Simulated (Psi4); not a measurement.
# C8H8O (SMILES Oc1ccc(C=C)cc1) at PBE0/def2-TZVP (density fitting)

Aim: the vertical ionisation energy of C8H8O at PBE0/def2-TZVP (density fitting), from 2 runs. 

The calculation is run with Psi4 1.11.

### Step 1. The molecule

C8H8O has 17 atoms, charge 0, and is taken as a singlet. SMILES: `Oc1ccc(C=C)cc1`. The shape is that of a PBE0-D4/def2-TZVP optimisation. This is one conformer, not always the lowest.

Some bond lengths: O1–C2 1.355 Å, C2–C3 1.392 Å, C3–C4 1.381 Å, C4–C5 1.396 Å, C5–C6 1.461 Å, C6–C7 1.331 Å, C5–C8 1.396 Å, C2–C9 1.388 Å, C8–C9 1.382 Å, O1–H10 0.961 Å, C3–H11 1.086 Å, C4–H12 1.084 Å, C6–H13 1.088 Å, C7–H14 1.084 Å, C7–H15 1.083 Å, C8–H16 1.085 Å. Some angles: O1–C2–C3 122.5°, O1–C2–C9 117.9°, C3–C2–C9 119.6°, C2–C3–C4 120.2°, C3–C4–C5 121.3°, C4–C5–C6 123.3°, C4–C5–C8 117.4°, C6–C5–C8 119.3°, C5–C6–C7 127.6°, C5–C8–C9 122.0°.

### Step 2. A single-point energy at PBE0/def2-TZVP (density fitting)

c8h8o.dat

```
memory 1600 MB

molecule system {
  O      5.30047391    -1.49953547     3.56874779
  C      3.18541684    -0.90226864     2.25576607
  C      3.11980555    -0.85438298    -0.37405239
  C      0.91332353    -0.23266308    -1.62027008
  C     -1.28901998     0.35853774    -0.29509963
  C     -3.66671119     1.02657482    -1.52807034
  C     -4.12387373     1.17945366    -3.99675186
  C     -1.17431361     0.29746179     2.33974550
  C      1.01920489    -0.32089439     3.61510277
  H      6.64892578    -1.85820549     2.40584812
  H      4.81092146    -1.30797394    -1.44590505
  H      0.91145270    -0.20889033    -3.66801510
  H     -5.21035287     1.43764694    -0.23357015
  H     -2.69174479     0.79958092    -5.41236459
  H     -5.97839426     1.69805120    -4.68808926
  H     -2.86010049     0.74955987     3.41651145
  H      1.08496736    -0.36201483     5.66044784
  units bohr
  symmetry c1
}

set {
  basis                def2-TZVP
  puream               true
  e_convergence        1e-09
  d_convergence        1e-08
  scf_type             df
  dft_radial_points    99
  dft_spherical_points 590
}

result, w = energy("pbe0", return_wfn=True)
oeprop(w, "MULLIKEN_CHARGES", "WIBERG_LOWDIN_INDICES", "DIPOLE", title="PBE0")
print_variables()
```

On the command line:

```bash
$ psi4 -n 1 c8h8o.dat c8h8o.out
```

c8h8o.out:

```text
[...]
  Running in c1 symmetry.
[...]
  Nuclear repulsion =  398.919268586969906
[...]
  Multiplicity = 1
[...]
  Nalpha       = 32
  Nbeta        = 32
[...]
    Number of basis functions: 327
[...]
   @DF-RKS iter   1:  -383.93945205473437    8.90297e-02   3.35293e-03 DIIS/ADIIS
[...]
   @DF-RKS iter  13:  -384.55859994009944   -5.11591e-12   7.35046e-09 DIIS
[...]
    Orbital Energies [Eh]
    ---------------------
    Doubly Occupied:
       1A    -19.244045     2A    -10.291403     3A    -10.232610
       4A    -10.231608     5A    -10.231147     6A    -10.230493
       7A    -10.228419     8A    -10.223776     9A    -10.214022
      10A     -1.102938    11A     -0.891221    12A     -0.814242
      13A     -0.780004    14A     -0.747276    15A     -0.651940
      16A     -0.646323    17A     -0.580443    18A     -0.569521
      19A     -0.522061    20A     -0.485015    21A     -0.461934
      22A     -0.453915    23A     -0.440016    24A     -0.438188
      25A     -0.403901    26A     -0.401124    27A     -0.375653
      28A     -0.362335    29A     -0.351150    30A     -0.301188
      31A     -0.274582    32A     -0.224234
[...]
  @DF-RKS Final Energy:  -384.55859994009944
   => Energetics <=
    Nuclear Repulsion Energy =            398.9192685869699062
    One-Electron Energy =               -1310.5302945361681850
    Two-Electron Energy =                 568.5045768771411758
    DFT Exchange-Correlation Energy =     -41.4521508680423239
    Empirical Dispersion Energy =           0.0000000000000000
    VV10 Nonlocal Energy =                  0.0000000000000000
    Total Energy =                       -384.5585999400994410
[...]
 Multipole Moments:
 ------------------------------------------------------------------------------------
     Multipole            Electronic (a.u.)      Nuclear  (a.u.)        Total (a.u.)
 ------------------------------------------------------------------------------------
 L = 1.  Multiply by 2.5417464519 to convert [e a0] to [Debye]
 Dipole X            :          3.9328193           -3.5104207            0.4223987
 Dipole Y            :         -1.1220895            1.0090955           -0.1129941
 Dipole Z            :          3.5599232           -3.8712716           -0.3113484
 Magnitude           :                                                    0.5367738
[...]
  Mulliken Charges: (a.u.)
   Center  Symbol    Alpha    Beta     Spin     Total
       1     O     4.19107  4.19107  0.00000 -0.38214
       2     C     2.86992  2.86992  0.00000  0.26015
       3     C     3.09298  3.09298  0.00000 -0.18596
       4     C     3.11116  3.11116  0.00000 -0.22231
       5     C     2.86763  2.86763  0.00000  0.26475
       6     C     3.10249  3.10249  0.00000 -0.20498
       7     C     3.12714  3.12714  0.00000 -0.25427
       8     C     3.08743  3.08743  0.00000 -0.17485
       9     C     3.10328  3.10328  0.00000 -0.20657
      10     H     0.34057  0.34057  0.00000  0.31886
      11     H     0.44677  0.44677  0.00000  0.10646
[...]
```

It took 1.9 min on 1 thread of Intel Xeon 6975P-C (Granite Rapids), shared host; peak memory 1.5 GiB.

### Step 3. The doublet cation: energy and forces at UPBE0/def2-TZVP (density fitting)

c8h8o.json

```json
{
 "schema_name": "qcschema_input",
 "schema_version": 1,
 "molecule": {
  "schema_name": "qcschema_molecule",
  "schema_version": 2,
  "symbols": ["O", "C", "C", "C", "C", "C", "C", "C", "C", "H", "H", "H", "H", "H", "H", "H", "H"],
  "geometry": [5.30047391, -1.49953547, 3.56874779, 3.18541684, -0.90226864, 2.25576607, 3.11980555, -0.85438298, -0.37405239, 0.91332353, -0.23266308, -1.62027008, -1.28901998, 0.35853774, -0.29509963, -3.66671119, 1.02657482, -1.52807034, -4.12387373, 1.17945366, -3.99675186, -1.17431361, 0.29746179, 2.3397455, 1.01920489, -0.32089439, 3.61510277, 6.64892578, -1.85820549, 2.40584812, 4.81092146, -1.30797394, -1.44590505, 0.9114527, -0.20889033, -3.6680151, -5.21035287, 1.43764694, -0.23357015, -2.69174479, 0.79958092, -5.41236459, -5.97839426, 1.6980512, -4.68808926, -2.86010049, 0.74955987, 3.41651145, 1.08496736, -0.36201483, 5.66044784],
  "molecular_charge": 1,
  "molecular_multiplicity": 2,
  "fix_symmetry": "c1",
  "fix_com": true,
  "fix_orientation": true
 },
 "driver": "gradient",
 "model": {
  "method": "pbe0",
  "basis": "def2-TZVP"
 },
 "keywords": {
  "reference": "uks",
  "puream": true,
  "e_convergence": 1e-09,
  "d_convergence": 1e-08,
  "scf_type": "df",
  "dft_radial_points": 99,
  "dft_spherical_points": 590,
  "maxiter": 100,
  "scf_properties": ["MAYER_INDICES", "MULLIKEN_CHARGES", "QUADRUPOLE"]
 }
}
```

On the command line:

```bash
$ psi4 --qcschema c8h8o.json -n 1 --memory 1600MB
```

stdout, shortened:

```text
[...]
  Running in c1 symmetry.
[...]
  Nuclear repulsion =  398.919268586969963
[...]
  Multiplicity = 2
[...]
  Nalpha       = 32
  Nbeta        = 31
[...]
    Number of basis functions: 327
[...]
   @DF-UKS iter   1:  -383.83200306845220    1.96479e-01   2.84789e-03 DIIS/ADIIS
[...]
   @DF-UKS iter  19:  -384.27227384773710   -3.76303e-11   6.72383e-09 DIIS
[...]
   @S^2 Observed:                7.733319996E-01
[...]
  @DF-UKS Final Energy:  -384.27227384773710
   => Energetics <=
    Nuclear Repulsion Energy =            398.9192685869699631
    One-Electron Energy =               -1298.1003221175060389
    Two-Electron Energy =                 556.1194110832868773
    DFT Exchange-Correlation Energy =     -41.2106314004879053
    Empirical Dispersion Energy =           0.0000000000000000
    VV10 Nonlocal Energy =                  0.0000000000000000
    Total Energy =                       -384.2722738477370399
[...]
 Multipole Moments:
[...]
  -Total Gradient:
     Atom            X                  Y                   Z
    ------   -----------------  -----------------  -----------------
       1        0.036546550573    -0.010244401225     0.016602826524
       2       -0.036346924903     0.010215469455    -0.019376303081
       3        0.008308281932    -0.002611285173     0.028962718183
       4       -0.031557431419     0.008607160589     0.008249569771
       5        0.030000309066    -0.008442292389     0.017517850163
       6       -0.018350806387     0.005481906996    -0.041630150178
       7       -0.001084713596     0.000036570360     0.026343886242
       8       -0.008858634067     0.002785126539    -0.030760284294
       9        0.029316178344    -0.007980140273    -0.007963140484
      10       -0.007322301017     0.001992155148     0.001913347715
      11        0.001157763574    -0.000325765554     0.000348747927
      12       -0.001215287404     0.000340603938    -0.000518232504
[...]
```

Wall time 5 min (1 thread of Intel Xeon 6975P-C (Granite Rapids), shared host); peak memory 1.5 GiB.

### Step 4. Outcome

At PBE0/def2-TZVP (density fitting):

| quantity | value |
| --- | --- |
| singlet C8H8O: total energy | -384.55860 Eh |
| singlet C8H8O: dipole moment | 1.36 D |
| singlet C8H8O: HOMO energy | -6.10 eV |
| singlet C8H8O: LUMO energy | -0.84 eV |
| singlet C8H8O: HOMO–LUMO gap | 5.26 eV |
| doublet cation: total energy | -384.27227 Eh |
| doublet cation: HOMO energy (highest over α and β) | -11.86 eV |
| doublet cation: LUMO energy (lowest over α and β) | -9.49 eV |
| doublet cation: ⟨S²⟩ | 0.773 |
| doublet cation: largest force on an atom | 2.356 eV/Å |
| vertical ionisation energy (to the doublet cation) | 7.791 eV |

Removing an electron at fixed nuclei costs 7.79 eV (180 kcal/mol). −ε(HOMO) before ionisation, 6.10 eV, is 1.69 eV below this ionisation energy. Mulliken charges (singlet C8H8O) run from -0.38 on O1 to +0.32 on H10; they depend strongly on the basis. Mulliken charges (doublet cation) run from -0.27 on O1 to +0.36 on H10; they depend strongly on the basis.
